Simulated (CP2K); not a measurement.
**UBLYP-D3(BJ)/DZVP-MOLOPT-SR-GTH (core potential) run of C2H6In (SMILES C[In]C)**

What is the vertical doublet–quartet gap of C2H6In at UBLYP-D3(BJ)/DZVP-MOLOPT-SR-GTH (core potential)? 

Program for the calculation: CP2K 2026.2.

2 further runs of the same task are left out: 2 set aside as unsound or not needed.

### 1 The system as given

C2H6In: 9 atoms, total charge 0, spin state doublet. As SMILES, `C[In]C`. The coordinates come from a PBE0-D4/def2-TZVP relaxation.

Bond lengths: C1–In2 2.198 Å, In2–C3 2.198 Å, C1–H4 1.093 Å, C1–H5 1.089 Å, C1–H6 1.093 Å, C3–H7 1.093 Å, C3–H8 1.089 Å, C3–H9 1.093 Å. Some angles: C1–In2–C3 117.7°, In2–C1–H4 108.5°, In2–C1–H5 112.1°, In2–C1–H6 108.5°, In2–C3–H7 108.5°, In2–C3–H8 112.1°, In2–C3–H9 108.5°, H4–C1–H5 109.5°, H4–C1–H6 108.7°, H5–C1–H6 109.5°.

### 2 A single-point energy at UBLYP-D3(BJ)/DZVP-MOLOPT-SR-GTH (core potential)

run.inp reads:

```
&GLOBAL
   PROJECT_NAME run
   RUN_TYPE ENERGY
   PRINT_LEVEL MEDIUM
&END
&FORCE_EVAL
   METHOD Quickstep
   &DFT
      BASIS_SET_FILE_NAME BASIS_MOLOPT
      POTENTIAL_FILE_NAME GTH_POTENTIALS
      CHARGE 0
      MULTIPLICITY 2
      LSD T
      &QS
         METHOD GPW
         EPS_DEFAULT 1.0E-10
      &END
      &MGRID
         CUTOFF 400
         REL_CUTOFF 50
         NGRIDS 4
      &END
      &POISSON
         PERIODIC NONE
         POISSON_SOLVER MULTIPOLE
      &END
      &SCF
         SCF_GUESS ATOMIC
         EPS_SCF 1.0E-05
         MAX_SCF 40
         &OT ON
            MINIMIZER DIIS
            PRECONDITIONER FULL_ALL
         &END
         &OUTER_SCF
            EPS_SCF 1.0E-05
            MAX_SCF 2
         &END
      &END
      &XC
         &XC_FUNCTIONAL BLYP
         &END
         &VDW_POTENTIAL
            POTENTIAL_TYPE PAIR_POTENTIAL
            &PAIR_POTENTIAL
               TYPE DFTD3(BJ)
               PARAMETER_FILE_NAME dftd3.dat
               REFERENCE_FUNCTIONAL BLYP
               R_CUTOFF 15
            &END
         &END
      &END
      &PRINT
         &MOMENTS
            PERIODIC F
            REFERENCE COM
            MAX_MOMENT 1
         &END
         &MO_CUBES
            NLUMO 2
            NHOMO -1
            WRITE_CUBE F
         &END
         &HIRSHFELD OFF
         &END
      &END
   &END
   &SUBSYS
      &CELL
         ABC [angstrom] 9.6 12.3 9.1
         PERIODIC NONE
      &END
      &COORD
         UNIT bohr
         C      0.8622631     3.4314970     0.3465569
         In     0.5245124     0.0950532    -2.1041911
         C     -0.8512649    -3.4295317    -0.3905119
         H     -0.9959424     3.8476903     1.1474039
         H      1.5532037     5.0767492    -0.6775424
         H      2.1615821     2.9835185     1.8888002
         H     -2.7310133    -3.0865842     0.3946504
         H     -0.9466016    -4.9669939    -1.7543839
         H      0.4232231    -3.9514173     1.1491991
      &END
      &TOPOLOGY
         &CENTER_COORDINATES
         &END
      &END
      &KIND C
         BASIS_SET DZVP-MOLOPT-SR-GTH-q4
         POTENTIAL GTH-BLYP-q4
      &END
      &KIND In
         BASIS_SET DZVP-MOLOPT-SR-GTH-q13
         POTENTIAL GTH-BLYP-q13
      &END
      &KIND H
         BASIS_SET DZVP-MOLOPT-SR-GTH-q1
         POTENTIAL GTH-BLYP-q1
      &END
   &END
&END
```

Run with:

```sh
$ OMP_NUM_THREADS=1 cp2k.psmp -i run.inp > run.out 2>&1
```

Log:

```text
CP2K| version string:                                       CP2K version 2026.2
[...]
 GLOBAL| Method name                                                        CP2K
[...]
 GLOBAL| Run type                                                         ENERGY
[...]
 DFT| Spin unrestricted (spin-polarized) Kohn-Sham calculation               UKS
 DFT| Multiplicity                                                             2
[...]
 DFT| Charge                                                                   0
[...]
 FUNCTIONAL| BECKE88:
 FUNCTIONAL| LYP:
[...]
 QS| Method:                                                                 GPW
[...]
 QS| Density cutoff [a.u.]:                                                200.0
[...]
 QS| Relative density cutoff [a.u.]:                                        25.0
[...]
                             - Atoms:                                          9
[...]
                             - Spherical basis functions:                     81
[...]
 Number of electrons:                                                         14
[...]
     1 OT DIIS     0.15E+00    2.2     0.12033754       -67.8640164329 -6.79E+01
[...]
     7 OT DIIS     0.15E+00    2.9     0.00000428       -70.9491258314 -2.06E-07
  *** SCF run converged in     7 steps ***
[...]
  Overlap energy of the core charge distribution:               0.00000175316967
  Self energy of the core charge distribution:               -125.11580264187107
  Core Hamiltonian energy:                                     39.63094923718816
  Hartree energy:                                              27.48777303931688
  Exchange-correlation energy:                                -12.94003697510339
  Dispersion energy:                                           -0.01201024411653
  Total energy:                                               -70.94912583141628
[...]
                     Mulliken Population Analysis
 #  Atom  Element  Kind  Atomic population (alpha,beta) Net charge  Spin moment
       1     C        1         2.244109     2.071935    -0.316044     0.172174
       2     In       2         6.658236     6.011923     0.329841     0.646314
       3     C        1         2.243978     2.072831    -0.316809     0.171147
       4     H        3         0.477376     0.471934     0.050690     0.005442
       5     H        3         0.472376     0.478022     0.049602    -0.005645
       6     H        3         0.476895     0.471563     0.051542     0.005332
       7     H        3         0.477329     0.471918     0.050753     0.005411
       8     H        3         0.472373     0.477985     0.049642    -0.005612
       9     H        3         0.477328     0.471889     0.050783     0.005438
 # Total charge and spin       14.000000    13.000000    -0.000000     1.000000
[...]
  Dipole moment [Debye]
    X= -0.7776653E-01 Y= -0.5444545E-02 Z=  0.3517346E+00  Total=      0.3602701
[...]
 HOMO - LUMO gap [eV] :    2.613909
 ENERGY| Total FORCE_EVAL ( QS ) energy [hartree]            -70.949125831416282
[...]
```

Wall time 2.1 min (1 thread of Arm Neoverse V1, shared host); peak memory 1.1 GiB.

### 3 The quartet at the same level

run.inp reads:

```
&GLOBAL
    PROJECT_NAME run
    RUN_TYPE ENERGY
    PRINT_LEVEL MEDIUM
&END GLOBAL
&FORCE_EVAL
    METHOD QUICKSTEP
    &DFT
        BASIS_SET_FILE_NAME BASIS_MOLOPT
        POTENTIAL_FILE_NAME GTH_POTENTIALS
        CHARGE 0
        MULTIPLICITY 4
        UKS T
        # Quickstep
        &QS
            METHOD GPW
            EPS_DEFAULT 1.0E-10
        &END QS
        # real-space grids
        &MGRID
            CUTOFF 400
            REL_CUTOFF 50
            NGRIDS 4
        &END MGRID
        # cluster boundary conditions
        &POISSON
            PERIODIC NONE
            POISSON_SOLVER MULTIPOLE
        &END POISSON
        # self-consistent field
        &SCF
            SCF_GUESS ATOMIC
            EPS_SCF 1.0E-05
            MAX_SCF 40
            &OT ON
                MINIMIZER DIIS
                PRECONDITIONER FULL_ALL
            &END OT
            &OUTER_SCF
                EPS_SCF 1.0E-05
                MAX_SCF 2
            &END OUTER_SCF
        &END SCF
        &XC
            &XC_FUNCTIONAL BLYP
            &END XC_FUNCTIONAL
            &VDW_POTENTIAL
                POTENTIAL_TYPE PAIR_POTENTIAL
                &PAIR_POTENTIAL
                    TYPE DFTD3(BJ)
                    PARAMETER_FILE_NAME dftd3.dat
                    REFERENCE_FUNCTIONAL BLYP
                    R_CUTOFF 15
                &END PAIR_POTENTIAL
            &END VDW_POTENTIAL
        &END XC
        # extra output
        &PRINT
            &MOMENTS
                PERIODIC F
                REFERENCE COM
                MAX_MOMENT 1
            &END MOMENTS
            &MO_CUBES
                NLUMO 2
                NHOMO -1
                WRITE_CUBE F
            &END MO_CUBES
            &HIRSHFELD OFF
            &END HIRSHFELD
        &END PRINT
    &END DFT
    &SUBSYS
        # box in angstrom
        &CELL
            ABC [angstrom] 9.6 12.3 9.1
            PERIODIC NONE
        &END CELL
        &COORD
            C      0.456290     1.815870     0.183390
            In     0.277560     0.050300    -1.113490
            C     -0.450470    -1.814830    -0.206650
            H     -0.527030     2.036110     0.607180
            H      0.821920     2.686500    -0.358540
            H      1.143860     1.578810     0.999510
            H     -1.445190    -1.633350     0.208840
            H     -0.500920    -2.628420    -0.928380
            H      0.223960    -2.091000     0.608130
        &END COORD
        &TOPOLOGY
            &CENTER_COORDINATES
            &END CENTER_COORDINATES
        &END TOPOLOGY
        &KIND C
            BASIS_SET DZVP-MOLOPT-SR-GTH-q4
            POTENTIAL GTH-BLYP-q4
        &END KIND
        &KIND In
            BASIS_SET DZVP-MOLOPT-SR-GTH-q13
            POTENTIAL GTH-BLYP-q13
        &END KIND
        &KIND H
            BASIS_SET DZVP-MOLOPT-SR-GTH-q1
            POTENTIAL GTH-BLYP-q1
        &END KIND
    &END SUBSYS
&END FORCE_EVAL
```

Run with:

```sh
$ OMP_NUM_THREADS=1 cp2k.psmp run.inp > run.out
```

Log, shortened:

```text
CP2K| version string:                                       CP2K version 2026.2
[...]
 GLOBAL| Method name                                                        CP2K
[...]
 GLOBAL| Run type                                                         ENERGY
[...]
 DFT| Spin unrestricted (spin-polarized) Kohn-Sham calculation               UKS
 DFT| Multiplicity                                                             4
[...]
 DFT| Charge                                                                   0
[...]
 FUNCTIONAL| BECKE88:
 FUNCTIONAL| LYP:
[...]
 QS| Method:                                                                 GPW
[...]
 QS| Density cutoff [a.u.]:                                                200.0
[...]
 QS| Relative density cutoff [a.u.]:                                        25.0
[...]
                             - Atoms:                                          9
[...]
                             - Spherical basis functions:                     81
[...]
 Number of electrons:                                                         15
[...]
     1 OT DIIS     0.15E+00    2.5     0.12494766       -67.2803097090 -6.73E+01
[...]
    29 OT DIIS     0.15E+00    2.7     0.00000986       -70.8116582878 -2.37E-07
  *** SCF run converged in    29 steps ***
[...]
  Overlap energy of the core charge distribution:               0.00000175316896
  Self energy of the core charge distribution:               -125.11580264187107
  Core Hamiltonian energy:                                     39.61487492801209
  Hartree energy:                                              27.58907700734142
  Exchange-correlation energy:                                -12.88779909039820
  Dispersion energy:                                           -0.01201024409218
  Total energy:                                               -70.81165828783898
[...]
                     Mulliken Population Analysis
 #  Atom  Element  Kind  Atomic population (alpha,beta) Net charge  Spin moment
       1     C        1         2.386152     1.795168    -0.181320     0.590984
       2     In       2         7.420332     5.658078    -0.078409     1.762254
       3     C        1         2.386113     1.795776    -0.181889     0.590338
[...]
  Dipole moment [Debye]
    X= -0.6699595E+00 Y= -0.1062751E+00 Z=  0.2669569E+01  Total=      2.7544038
[...]
 HOMO - LUMO gap [eV] :    2.657635
 ENERGY| Total FORCE_EVAL ( QS ) energy [hartree]            -70.811658287838981
[...]
```

Run time: 79 s. Hardware: 1 thread of Arm Neoverse V1, shared host; peak memory 1.1 GiB.

### 4 Summary of results

Level: UBLYP-D3(BJ)/DZVP-MOLOPT-SR-GTH (core potential).

```
                                        quantity          value
                           doublet: total energy   -70.94913 Eh
                          doublet: dipole moment         0.36 D
     doublet: HOMO energy (highest over α and β)       -3.59 eV
      doublet: LUMO energy (lowest over α and β)       -2.79 eV
                      doublet: dispersion energy  -31.53 kJ/mol
                                   doublet: ⟨S²⟩          0.752
                           quartet: total energy   -70.81166 Eh
                          quartet: dipole moment         2.75 D
     quartet: HOMO energy (highest over α and β)       -1.82 eV
                      quartet: dispersion energy  -31.53 kJ/mol
                                   quartet: ⟨S²⟩          3.757
vertical energy of the quartet above the doublet       3.741 eV
```

What this shows: At this shape the quartet lies 3.74 eV (86 kcal/mol) above the doublet.
